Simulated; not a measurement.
**TeWS4: what a guessed cell relaxes into**

Where does this trial cell of TeWS4 go when cell and atoms are let free?

Program: an electronic-structure code. Level of theory: DFT PBE, scalar-relativistic, plane waves, PAW. These are calculated values, not measurements.

1 further run of the same task is left out (set aside as unsound or not needed). Runs told in other sessions of the task aren't counted.

## 1. The starting structure

It takes space group P4/mmm (No. 123, tetragonal). The conventional cell has a = 5.351 Å, b = 5.351 Å, c = 5.702 Å, α = 90.00°, β = 90.00°, γ = 90.00°. Around Te (site symmetry 4/mmm) lie 2 W at 2.85 Å. Around W (site symmetry 4/mmm) lie 4 S at 2.01 Å and 2 Te at 2.85 Å. S (site symmetry m2m) has 1 W at 2.01 Å in its first shell of neighbours.

Structure file:

```cif
data_structure
_symmetry_space_group_name_H-M 'P 1'
_symmetry_Int_Tables_number 1
_cell_length_a 5.3509
_cell_length_b 5.3509
_cell_length_c 5.7021
_cell_angle_alpha 90.000
_cell_angle_beta 90.000
_cell_angle_gamma 90.000
_cell_volume 163.26
loop_
_atom_site_label
_atom_site_type_symbol
_atom_site_fract_x
_atom_site_fract_y
_atom_site_fract_z
_atom_site_occupancy
Te1 Te 0.50000 0.50000 0.00000 1
W1 W 0.50000 0.50000 0.50000 1
S1 S 0.76503 0.76503 0.50000 1
S2 S 0.23497 0.23497 0.50000 1
S3 S 0.76503 0.23497 0.50000 1
S4 S 0.23497 0.76503 0.50000 1
```

The cell is invented: random cell by space group and Wyckoff sites (P4/mmm, No. 123). The dimensions are guesses.

## 2. The guess as it stands, on a coarse mesh

Contents of input.yaml:

```yaml
crystal:
  lattice:
    - [5.35089456, 0.0, 0.0]
    - [0.0, 5.35089456, 0.0]
    - [0.0, 0.0, 5.70213313]
  atoms:
    - { symbol: Te, position: [0.5, 0.5, 0.0] }
    - { symbol: W, position: [0.5, 0.5, 0.5] }
    - { symbol: S, position: [0.76502742, 0.76502742, 0.5] }
    - { symbol: S, position: [0.23497258, 0.23497258, 0.5] }
    - { symbol: S, position: [0.76502742, 0.23497258, 0.5] }
    - { symbol: S, position: [0.23497258, 0.76502742, 0.5] }
basis:
  ecutwfc: 420
kpoints:
  mp_grid: { grid: [4, 4, 4] }
hamiltonian:
  xc: pbe
scf:
  occupations: { method: gaussian, width: 0.1 }
  lower_state_search: "off"
output:
  forces: true
  stress: true
  eigenvalues: true
```

The run is started by

```sh
$ dft run input.yaml --threads 1 --pin off --max-ram 2560MiB --backend cpu --events-out ev --progress --plain --runs-dir out
```

The log of the run, cut to the lines that bear on the results:

```text
Warning: RAYON_NUM_THREADS=1 ignored (pool sized by the plan → 1); use --threads N
[...]
Pseudopotentials: kind: paw
Pseudopotential: Te, paw, valence charge 16, recommended cutoff 420 eV (normal), Te.paw
Pseudopotential: W, paw, valence charge 14, recommended cutoff 420 eV (normal), W.paw
Pseudopotential: S, paw, valence charge 6, recommended cutoff 420 eV (normal), S.paw
Functional definition: PBE
[...]
Crystal: 6 atoms, lattice volume = 163.264 Å³
Basis set: ecut = 420 eV, 3139 PW (Γ), exchange–correlation on 72×72×80 points (8 copies of the dense FFT grid, shifted against one another)
Bands: 33, of which v1, the nominal top of the filled ones, is band 27 counted from 1 (26 counted from 0)
Symmetry: 16 space group operations
[...]
SCF converged after 8 iterations
Free energy (F): -20965.841067 eV
[...]
E sigma→0 (E₀):  -20965.830092 eV
Entropy (-TS):   -0.021950 eV (-3.658 meV/atom)
Fermi energy:    5.810162 eV
[...]
--- Forces (eV/Å), atoms counted from 1 ---
  atom   1  Te     0.00000000     0.00000000     0.00000000
  atom   2  W      0.00000000     0.00000000     0.00000000
  atom   3  S      6.21624107     6.21624107     0.00000000
  atom   4  S     -6.21624107    -6.21624107     0.00000000
  atom   5  S      6.21624107    -6.21624107     0.00000000
  atom   6  S     -6.21624107     6.21624107     0.00000000
[...]
--- Stress (GPa, compression-positive) ---
       36.856294       0.000000       0.000000
        0.000000      36.856294       0.000000
        0.000000       0.000000       3.555909
  P = ⅓ Tr σ = 25.7562 GPa (257.562 kbar)
--- Band table (eV; the first three rows and the last of 18) ---
[...]
```

Run time: 6.1 s. Hardware: 1 thread of Intel Xeon at 2.70GHz, shared host; peak memory 0.45 GiB.

Read-out: pressure 25.8 GPa, largest force 8.79 eV/Å, gap on this mesh none (metal). A cheap, loose relaxation comes first.

## 3. Coarse relaxation

Edit input.yaml of step 2 so:

```diff
@@ -25 +25,6 @@
   eigenvalues: true
+relax:
+  adjacent_minimum: "off"
+  f_tol: 0.04
+  max_steps: 70
+  cell: { stress_tol: 0.4 }
```

The run is started by

```sh
$ dft run input.yaml --threads 1 --pin off --max-ram 2560MiB --backend cpu --events-out ev --progress --plain --runs-dir out
```

The log of the run:

```text
Warning: RAYON_NUM_THREADS=1 ignored (pool sized by the plan → 1); use --threads N
Engine: dft, x86_64-unknown-linux-gnu
[... 5 set-up lines as earlier in the session ...]
  parameter kappa = 0.804
  parameter beta = 0.06672455060314922
  exchange = pbe_x(kappa = kappa, mu = beta*pi^2/3)
  correlation = pbe_c(beta = beta)
Crystal: 6 atoms, lattice volume = 163.264 Å³
Basis set: ecut = 420 eV, 3139 PW (Γ), exchange–correlation on 72×72×80 points (8 copies of the dense FFT grid, shifted against one another)
Bands: 33, of which v1, the nominal top of the filled ones, is band 27 counted from 1 (26 counted from 0)
[... 1 set-up line as earlier in the session ...]
Space group: P4/mmm (ITA 123), of the structure as read, at distance tolerance 5.5e-5 Å
k-points: 18 of 64
Non-local potential: Te, projectors of the file, l = 0: 2, l = 1: 2, l = 2: 2, l = 3: 2
Non-local potential: W, projectors of the file, l = 0: 3, l = 1: 2, l = 2: 2, l = 3: 1
Non-local potential: S, projectors of the file, l = 0: 2, l = 1: 2, l = 2: 2
PAW form: soft (Blöchl's): semilocal exchange-correlation on the pseudo side does not see the compensation charge
PAW one-centre angular grid: Te, 590 points (default); XC on 64 Gauss nodes
PAW one-centre angular grid: W, 590 points (default); XC on 64 Gauss nodes
PAW one-centre angular grid: S, 110 points (default); XC on 64 Gauss nodes
Initial density: superposition of atomic densities (neutral atoms: chi_scale 0, normalization atom), corrected by the library's trained network
Initial wavefunctions: pseudopotential atomic-orbital guess
Functional: x = pbe(κ = 0.804, μ = 0.2195149727645171), c = pbe(β = 0.06672455060314922)
SCF iter   1: F=—  HF=-20965.905377 eV  |F-HF|=—  |Δ(HF+E_count)|=         —  Δρ=8.16e-3  dr2=2.69e-1  ethr=1.77e-3  ⟨swp⟩=6.9  Hψ=2639  notcnv=0
preconditioner: auto → LDOS  [metal: Δε(μ)=0.032 eV  Ē_g=8.036 eV  σ=0.100 eV  W_gap=0.18  n_scr=28 (ndim 8)  ℏωp=17.4 eV  f_vac=0.198  D(μ)=5.06/eV (n_scr^D=32)  β→1.0]
SCF iter   2: F=—  HF=-20965.865837 eV  |F-HF|=—  |Δ(HF+E_count)|=   3.95e-2  Δρ=5.29e-3  dr2=1.09e-1  ethr=4.97e-4  ⟨swp⟩=2.3  Hψ=1054  notcnv=0  defer=13
SCF iter   3: F=—  HF=-20965.845824 eV  |F-HF|=—  |Δ(HF+E_count)|=   2.00e-2  Δρ=2.04e-3  dr2=2.42e-2  ethr=2.01e-4  ⟨swp⟩=2.1  Hψ=910  notcnv=0  defer=13
SCF iter   4: F=—  HF=-20965.841634 eV  |F-HF|=—  |Δ(HF+E_count)|=   4.19e-3  Δρ=7.39e-4  dr2=3.02e-3  ethr=4.48e-5  ⟨swp⟩=2.0  Hψ=777  notcnv=0  defer=13
SCF iter   5: F=—  HF=-20965.841057 eV  |F-HF|=—  |Δ(HF+E_count)|=   5.77e-4  Δρ=2.10e-4  dr2=2.04e-4  ethr=5.60e-6  ⟨swp⟩=2.0  Hψ=682  notcnv=0  defer=13
SCF iter   6: F=—  HF=-20965.841039 eV  |F-HF|=—  |Δ(HF+E_count)|=   1.72e-5  Δρ=8.40e-5  dr2=2.11e-5  ethr=3.77e-7  ⟨swp⟩=2.0  Hψ=829  notcnv=0  defer=13
SCF iter   7: F=—  HF=-20965.841067 eV  |F-HF|=—  |Δ(HF+E_count)|=   2.72e-5  Δρ=1.89e-5  dr2=8.13e-7  ethr=3.90e-8  ⟨swp⟩=2.2  Hψ=874  notcnv=0  defer=10
SCF iter   8: F=-20965.841067 eV  HF=-20965.841067 eV  |F-HF|=6.22e-10  |Δ(HF+E_count)|=   3.88e-7  Δρ=4.73e-6  dr2=5.54e-8  ethr=1.85e-10  ⟨swp⟩=9.4  Hψ=2866  notcnv=0
SCF 1 converged in 8 iterations: F = -20965.841067 eV  dr2 = 5.54e-8
relax step   1: F+E_penalty+E_count = -20965.84106698 eV  Δ(F+E_penalty+E_count) = +0.000e0 eV  max|allowed force component| = 6.216e0 eV/Å  Δτ_max = 0.0000 Å  P = +25.756 GPa  Ω = 163.264 Å³  (8 SCF iters, dr2 threshold 1.00e-7 eV, accepted)
Crystal: 6 atoms, lattice volume = 181.226 Å³
Basis set: ecut = 420 eV, 3559 PW (Γ), exchange–correlation on 72×72×80 points (8 copies of the dense FFT grid, shifted against one another)
Initial density: handed on by an earlier stage of this run
Initial wavefunctions: those handed on with the density
SCF iter   1: F=—  HF=-20970.916782 eV  |F-HF|=—  |Δ(HF+E_count)|=         —  Δρ=3.06e-2  dr2=5.23e0  ethr=3.10e-3  ⟨swp⟩=8.0  Hψ=2824  notcnv=0
preconditioner: auto → LDOS  [insulator: Δε(μ)=0.147 eV  Ē_g=7.546 eV  σ=0.100 eV  W_gap=0.64  n_scr=28 (ndim 8)  ℏωp=16.6 eV  f_vac=0.214  D(μ)=2.83/eV (n_scr^D=18)  ε∞_Penn≈5.8  β→1.0]
SCF iter   2: F=—  HF=-20971.477060 eV  |F-HF|=—  |Δ(HF+E_count)|=   5.60e-1  Δρ=4.95e-2  dr2=1.33e1  ethr=3.10e-3  ⟨swp⟩=3.5  Hψ=1409  notcnv=0  defer=12  recentre
SCF iter   3: F=—  HF=-20970.264286 eV  |F-HF|=—  |Δ(HF+E_count)|=    1.21e0  Δρ=1.13e-2  dr2=6.28e-1  ethr=3.10e-3  ⟨swp⟩=3.2  Hψ=1113  notcnv=0  defer=12
SCF iter   4: F=—  HF=-20970.194396 eV  |F-HF|=—  |Δ(HF+E_count)|=   6.99e-2  Δρ=3.08e-3  dr2=5.34e-2  ethr=1.16e-3  ⟨swp⟩=2.4  Hψ=857  notcnv=0  defer=9
SCF iter   5: F=—  HF=-20970.190779 eV  |F-HF|=—  |Δ(HF+E_count)|=   3.62e-3  Δρ=1.21e-3  dr2=3.71e-3  ethr=9.90e-5  ⟨swp⟩=2.3  Hψ=853  notcnv=0  defer=9
SCF iter   6: F=—  HF=-20970.189751 eV  |F-HF|=—  |Δ(HF+E_count)|=   1.03e-3  Δρ=4.03e-4  dr2=2.83e-4  ethr=6.87e-6  ⟨swp⟩=2.0  Hψ=892  notcnv=0  defer=9
SCF iter   7: F=—  HF=-20970.189963 eV  |F-HF|=—  |Δ(HF+E_count)|=   2.12e-4  Δρ=1.30e-4  dr2=8.56e-5  ethr=5.24e-7  ⟨swp⟩=2.4  Hψ=1092  notcnv=0  defer=9
SCF iter   8: F=—  HF=-20970.189958 eV  |F-HF|=—  |Δ(HF+E_count)|=   4.45e-6  Δρ=2.98e-5  dr2=2.72e-6  ethr=1.59e-7  ⟨swp⟩=1.3  Hψ=598  notcnv=0  defer=9
SCF iter   9: F=-20970.189958 eV  HF=-20970.189958 eV  |F-HF|=2.26e-7  |Δ(HF+E_count)|=   3.09e-9  Δρ=7.62e-6  dr2=3.02e-7  ethr=1.11e-9  ⟨swp⟩=9.5  Hψ=2660  notcnv=0
SCF 2 converged in 9 iterations: F = -20970.189958 eV  dr2 = 3.02e-7
relax step   2: F+E_penalty+E_count = -20970.18995811 eV  Δ(F+E_penalty+E_count) = -4.349e0 eV  max|allowed force component| = 8.809e-2 eV/Å  Δτ_max = 0.1735 Å  P = +1.002 GPa  Ω = 181.226 Å³  energy of the carried Pulay correction = -2.131e-3 eV  (9 SCF iters, dr2 threshold 6.00e-7 eV, accepted)
Crystal: 6 atoms, lattice volume = 179.079 Å³
Basis set: ecut = 420 eV, 3511 PW (Γ), exchange–correlation on 72×72×80 points (8 copies of the dense FFT grid, shifted against one another)
iter 1 solved again at ethr=6.61e-4 eV; its pass at ethr=3.10e-3 eV (dr2=3.57e-1 eV) is discarded
SCF iter   1: F=—  HF=-20970.377643 eV  |F-HF|=—  |Δ(HF+E_count)|=         —  Δρ=7.26e-3  dr2=3.58e-1  ethr=6.61e-4  ⟨swp⟩=1.0  Hψ=3193  notcnv=0
preconditioner: auto → LDOS  [metal: Δε(μ)=0.017 eV  Ē_g=7.247 eV  σ=0.100 eV  W_gap=0.10  n_scr=30 (ndim 8)  ℏωp=16.6 eV  f_vac=0.203  D(μ)=5.37/eV (n_scr^D=32)  β→1.0]
SCF iter   2: F=—  HF=-20970.346395 eV  |F-HF|=—  |Δ(HF+E_count)|=   3.12e-2  Δρ=3.26e-3  dr2=2.91e-2  ethr=6.61e-4  ⟨swp⟩=1.7  Hψ=606  notcnv=0
SCF iter   3: F=—  HF=-20970.341818 eV  |F-HF|=—  |Δ(HF+E_count)|=   4.58e-3  Δρ=1.39e-3  dr2=7.45e-3  ethr=5.39e-5  ⟨swp⟩=2.0  Hψ=930  notcnv=0
SCF iter   4: F=—  HF=-20970.340663 eV  |F-HF|=—  |Δ(HF+E_count)|=   1.16e-3  Δρ=4.04e-4  dr2=6.55e-4  ethr=1.38e-5  ⟨swp⟩=2.2  Hψ=798  notcnv=0
SCF iter   5: F=—  HF=-20970.340613 eV  |F-HF|=—  |Δ(HF+E_count)|=   5.01e-5  Δρ=8.90e-5  dr2=3.00e-5  ethr=1.21e-6  ⟨swp⟩=1.0  Hψ=590  notcnv=0
SCF iter   6: F=—  HF=-20970.340831 eV  |F-HF|=—  |Δ(HF+E_count)|=   2.18e-4  Δρ=1.24e-5  dr2=2.38e-7  ethr=1.11e-9  ⟨swp⟩=6.3  Hψ=3138  notcnv=0
SCF iter   7: F=-20970.340831 eV  HF=-20970.340831 eV  |F-HF|=9.50e-10  |Δ(HF+E_count)|=   3.81e-8  Δρ=2.55e-6  dr2=1.60e-8  ethr=4.40e-10  ⟨swp⟩=2.8  Hψ=2052  notcnv=0
SCF 3 converged in 7 iterations: F = -20970.340831 eV  dr2 = 1.60e-8
relax step   3: F+E_penalty+E_count = -20970.34083087 eV  Δ(F+E_penalty+E_count) = -1.509e-1 eV  max|allowed force component| = 7.725e-2 eV/Å  Δτ_max = 0.0079 Å  P = +1.096 GPa  Ω = 179.079 Å³  energy of the carried Pulay correction = -1.888e-3 eV  (7 SCF iters, dr2 threshold 6.00e-7 eV, accepted)
[... 13 lines left out ...]
relax step   4: F+E_penalty+E_count = -20970.39673657 eV  Δ(F+E_penalty+E_count) = -5.591e-2 eV  max|allowed force component| = 2.940e-2 eV/Å  Δτ_max = 0.0173 Å  P = +0.733 GPa  Ω = 180.935 Å³  energy of the carried Pulay correction = -2.099e-3 eV  (7 SCF iters, dr2 threshold 6.00e-7 eV, accepted)
[... 12 lines left out ...]
relax step   5: F+E_penalty+E_count = -20970.41608768 eV  Δ(F+E_penalty+E_count) = -1.935e-2 eV  max|allowed force component| = 1.190e-1 eV/Å  Δτ_max = 0.0213 Å  P = -0.239 GPa  Ω = 186.892 Å³  energy of the carried Pulay correction = -2.759e-3 eV  (7 SCF iters, dr2 threshold 6.00e-7 eV, accepted)
[... 12 lines left out ...]
relax step   6: F+E_penalty+E_count = -20970.42023600 eV  Δ(F+E_penalty+E_count) = -4.148e-3 eV  max|allowed force component| = 5.838e-2 eV/Å  Δτ_max = 0.0180 Å  P = -0.391 GPa  Ω = 189.786 Å³  energy of the carried Pulay correction = -3.071e-3 eV  (6 SCF iters, dr2 threshold 6.00e-7 eV, accepted)
[... 9 lines left out ...]
relax step   7: F+E_penalty+E_count = -20970.42174592 eV  Δ(F+E_penalty+E_count) = -1.510e-3 eV  max|allowed force component| = 1.872e-2 eV/Å  Δτ_max = 0.0001 Å  P = -0.121 GPa  Ω = 188.994 Å³  energy of the carried Pulay correction = -2.986e-3 eV  (5 SCF iters, dr2 threshold 5.42e-7 eV, accepted)
Basis set: ecut = 420 eV, 3679 PW (Γ), exchange–correlation on 80×80×80 points (8 copies of the dense FFT grid, shifted against one another)
Initial wavefunctions: pseudopotential atomic-orbital guess (no wavefunctions were taken with the density)
iter 1 solved again at ethr=4.78e-7 eV; its pass at ethr=3.10e-3 eV (dr2=2.58e-4 eV) is discarded
SCF iter   1: F=—  HF=-20970.423417 eV  |F-HF|=—  |Δ(HF+E_count)|=         —  Δρ=2.48e-4  dr2=6.74e-6  ethr=4.78e-7  ⟨swp⟩=3.7  Hψ=4132  notcnv=0
preconditioner: auto → LDOS  [metal: Δε(μ)=0.007 eV  Ē_g=6.867 eV  σ=0.100 eV  W_gap=0.04  n_scr=30 (ndim 8)  ℏωp=16.2 eV  f_vac=0.215  D(μ)=5.40/eV (n_scr^D=30)  β→1.0]
SCF iter   2: F=—  HF=-20970.426841 eV  |F-HF|=—  |Δ(HF+E_count)|=   3.42e-3  Δρ=1.81e-5  dr2=1.14e-6  ethr=1.25e-8  ⟨swp⟩=3.0  Hψ=1282  notcnv=0
SCF iter   3: F=—  HF=-20970.426840 eV  |F-HF|=—  |Δ(HF+E_count)|=   1.27e-6  Δρ=5.83e-6  dr2=1.42e-7  ethr=2.12e-9  ⟨swp⟩=2.0  Hψ=835  notcnv=0
SCF iter   4: F=—  HF=-20970.426840 eV  |F-HF|=—  |Δ(HF+E_count)|=   3.87e-7  Δρ=2.55e-6  dr2=3.94e-8  ethr=2.63e-10  ⟨swp⟩=2.3  Hψ=849  notcnv=0
SCF iter   5: F=-20970.426840 eV  HF=-20970.426840 eV  |F-HF|=1.60e-9  |Δ(HF+E_count)|=   5.70e-9  Δρ=7.84e-7  dr2=2.86e-9  ethr=7.11e-12  ⟨swp⟩=4.2  Hψ=2520  notcnv=0
SCF 8 converged in 5 iterations: F = -20970.426840 eV  dr2 = 2.86e-9
relax step   8: F+E_penalty+E_count = -20970.42684002 eV  Δ(F+E_penalty+E_count) = -5.094e-3 eV  max|allowed force component| = 1.926e-2 eV/Å  Δτ_max = 0.0000 Å  P = -0.090 GPa  Ω = 188.994 Å³  stress off target by 1.35e-1 GPa  SCF on the basis re-selected at this cell (its energy is not comparable with the rows above)  (5 SCF iters)
basis re-selected at this cell: Δ(F+E_penalty+E_count) = -5.094e-3 eV, ΔP = +0.031 GPa vs the last step (what re-selecting the basis moved, of the pressure what is left beyond the Pulay correction that the steps carried, after the strain that the cell walked since its last selection, with what the two solves' SCF thresholds leave and, on support functions, any second-order correction that the steps lacked; it is no measure of the basis error at this ecutwfc). The dense FFT grid was sized anew with the basis: this SCF ran on 40×40×40 points, the steps before it on 36×36×40, so part of this shift can come from that change (see relax.cell in the input reference). This SCF's stress stands 1.35e-1 GPa from its target on what of the cell is left free (relax.cell.stress_tol is 4.00e-1 GPa) and its largest allowed force component is 1.93e-2 eV/Å (relax.f_tol is 4.00e-2 eV/Å): within both
SCF converged after 5 iterations
Free energy (F): -20970.426840 eV
Harris-Foulkes:  -20970.426840 eV  (|F-HF|=1.60e-9)
Internal energy: -20970.399818 eV  (E = F + TS)
E sigma→0 (E₀):  -20970.413329 eV
Entropy (-TS):   -0.027022 eV (-4.504 meV/atom)
Fermi energy:    4.023863 eV
--- Per-component energies (eV) ---
  E_band       = -722.876557
  E_kinetic    = 1045.590490
  E_local      = -4809.176412  (includes V_loc(G=0)·N_el)
  E_nonlocal   = -193.405870
  E_hartree    = 2220.773894
  E_xc         = -772.197094
  E_vxc        = -682.492335  (∫ρ·V_xc dr)
  E_paw        = -15625.696534  (= ΣΔE_a)
  E_vpaw       = -524.938836  (= ΣTr[D̂ρ^β])
  E_aug_tail   = -0.000223  (compensation charges beyond the density's cutoff)
  E_ewald      = -2836.288069
  E_smearing   = -0.027022  (= −TS)
  E_closure    = 0.000000  (closes the sum)
  Σ components = -20970.426840   (vs F -20970.426840, Δ=0.00e0)
--- Forces (eV/Å), atoms counted from 1 ---
  atom   1  Te     0.00000000     0.00000000     0.00000000
  atom   2  W      0.00000000     0.00000000     0.00000000
  atom   3  S     -0.01925720    -0.01925720     0.00000000
  atom   4  S      0.01925720     0.01925720     0.00000000
  atom   5  S     -0.01925720     0.01925720     0.00000000
  atom   6  S      0.01925720    -0.01925720     0.00000000
  max |Σ_I F_I| component: 1.04e-17 eV/Å
--- Stress (GPa, compression-positive) ---
       -0.068030       0.000000       0.000000
        0.000000      -0.068030       0.000000
        0.000000       0.000000      -0.135109
  P = ⅓ Tr σ = -0.0904 GPa (-0.904 kbar)
--- Band table (eV; the first three rows and the last of 18) ---
  k-point 0: bands = ["-70.7062", "-35.1033", "-34.8820", "-34.8820", "-32.4783", "-32.4383", "-32.4383", "-32.4319", "-32.4315", "-10.0463", "-8.0251", "-8.0251", "-7.2050", "-6.7493", "-2.2685", "-1.3694", "0.1144", "0.2751", "0.2751", "1.0834", "1.0834", "1.9367", "2.9929", "3.2922", "3.2922", "3.6387", "4.3453", "4.6090", "4.9509", "4.9509", "5.0285", "5.0285", "6.2149"]
  k-point 1: bands = ["-70.7061", "-35.1140", "-34.8824", "-34.8824", "-32.4642", "-32.4377", "-32.4377", "-32.4319", "-32.4315", "-10.0246", "-8.0199", "-8.0199", "-7.2033", "-6.6006", "-2.3824", "-1.3616", "-0.1771", "0.2902", "0.2902", "0.7130", "0.7130", "1.5888", "1.9374", "3.5870", "3.8354", "3.8354", "4.3465", "4.9986", "4.9986", "5.0772", "5.0772", "6.2159", "6.8096"]
  k-point 2: bands = ["-70.7061", "-35.1246", "-34.8827", "-34.8827", "-32.4502", "-32.4371", "-32.4371", "-32.4319", "-32.4315", "-10.0031", "-8.0146", "-8.0146", "-7.2015", "-6.4266", "-2.5548", "-1.3537", "-0.5201", "0.3659", "0.3659", "0.3792", "0.3792", "1.0500", "1.9381", "3.5368", "4.1623", "4.1623", "4.3477", "5.0182", "5.0182", "5.3467", "5.3467", "6.2169", "8.0316"]
  k-point 17: bands = ["-70.7061", "-35.1246", "-34.8828", "-34.8828", "-32.4502", "-32.4371", "-32.4371", "-32.4319", "-32.4315", "-9.4131", "-8.2074", "-8.2074", "-8.0819", "-6.4022", "-1.6913", "-0.7270", "0.1850", "0.1850", "1.0429", "1.0944", "1.3569", "1.3569", "1.4636", "1.9632", "2.8837", "2.8837", "2.9977", "4.2070", "4.2070", "5.2324", "5.2324", "7.4849", "7.6084"]
--- Relaxed structure (7 steps of the walk, 7 accepted, 1 SCFs on fresh bases) ---
  F+E_penalty+E_count = -20970.42684002 eV   max|allowed force component| = 1.926e-2 eV/Å   (the final SCF, on the basis selected at the relaxed cell)
  cell:  # Å, volume = 188.9937 Å³
    - [5.874486239671031, -7.542178798662018e-34, 0.0]
    - [-3.771089399331009e-34, 5.874486239671031, 0.0]
    - [0.0, 0.0, 5.476557385233233]
  atoms:
    - { symbol: Te, position: [0.5, 0.5, 0.0] }
    - { symbol: W, position: [0.5, 0.5, 0.5] }
    - { symbol: S, position: [0.7794203343608188, 0.7794203343608188, 0.5] }
    - { symbol: S, position: [0.22057966563918122, 0.22057966563918124, 0.5] }
    - { symbol: S, position: [0.7794203343608188, 0.22057966563918122, 0.5] }
    - { symbol: S, position: [0.22057966563918122, 0.7794203343608188, 0.5] }
```

It took 56 s on 1 thread of Intel Xeon at 2.70GHz, shared host; peak memory 0.49 GiB.

Step by step:

| step | E - E(step 1) (eV/cell) | largest force component (eV/Å) | pressure (GPa) | volume (Å³) |
| --- | --- | --- | --- | --- |
| 1 | 0.0000 | 6.2162 | 25.76 | 163.26 |
| 2 | -4.3489 | 0.0881 | 1.00 | 181.23 |
| 3 | -4.4998 | 0.0772 | 1.10 | 179.08 |
| 4 | -4.5557 | 0.0294 | 0.73 | 180.93 |
| 5 | -4.5750 | 0.1190 | -0.24 | 186.89 |
| 6 | -4.5792 | 0.0584 | -0.39 | 189.79 |
| 7 | -4.5807 | 0.0187 | -0.12 | 188.99 |
| 8 | -4.5858 | 0.0193 | -0.09 | 188.99 |

Step 1 is the start. Step 8 repeats the geometry before it on a plane-wave basis chosen anew for that cell, so its energy need not be comparable with the rows above.

|  | before | after | change |
| --- | --- | --- | --- |
| a (Å) | 5.351 | 5.874 | +9.8 % |
| b (Å) | 5.351 | 5.874 | +9.8 % |
| c (Å) | 5.702 | 5.477 | -4.0 % |
| volume (Å³/atom) | 27.21 | 31.50 | +15.8 % |
| shortest distance (Å) | 2.006 | 2.321 | +15.7 % |
| space group (0.01 Å) | P4/mmm | P4/mmm | same |

The run keeps the 16 symmetry operations of the start, so it could not have lowered the symmetry.

(Continued in part 2 of 3.)
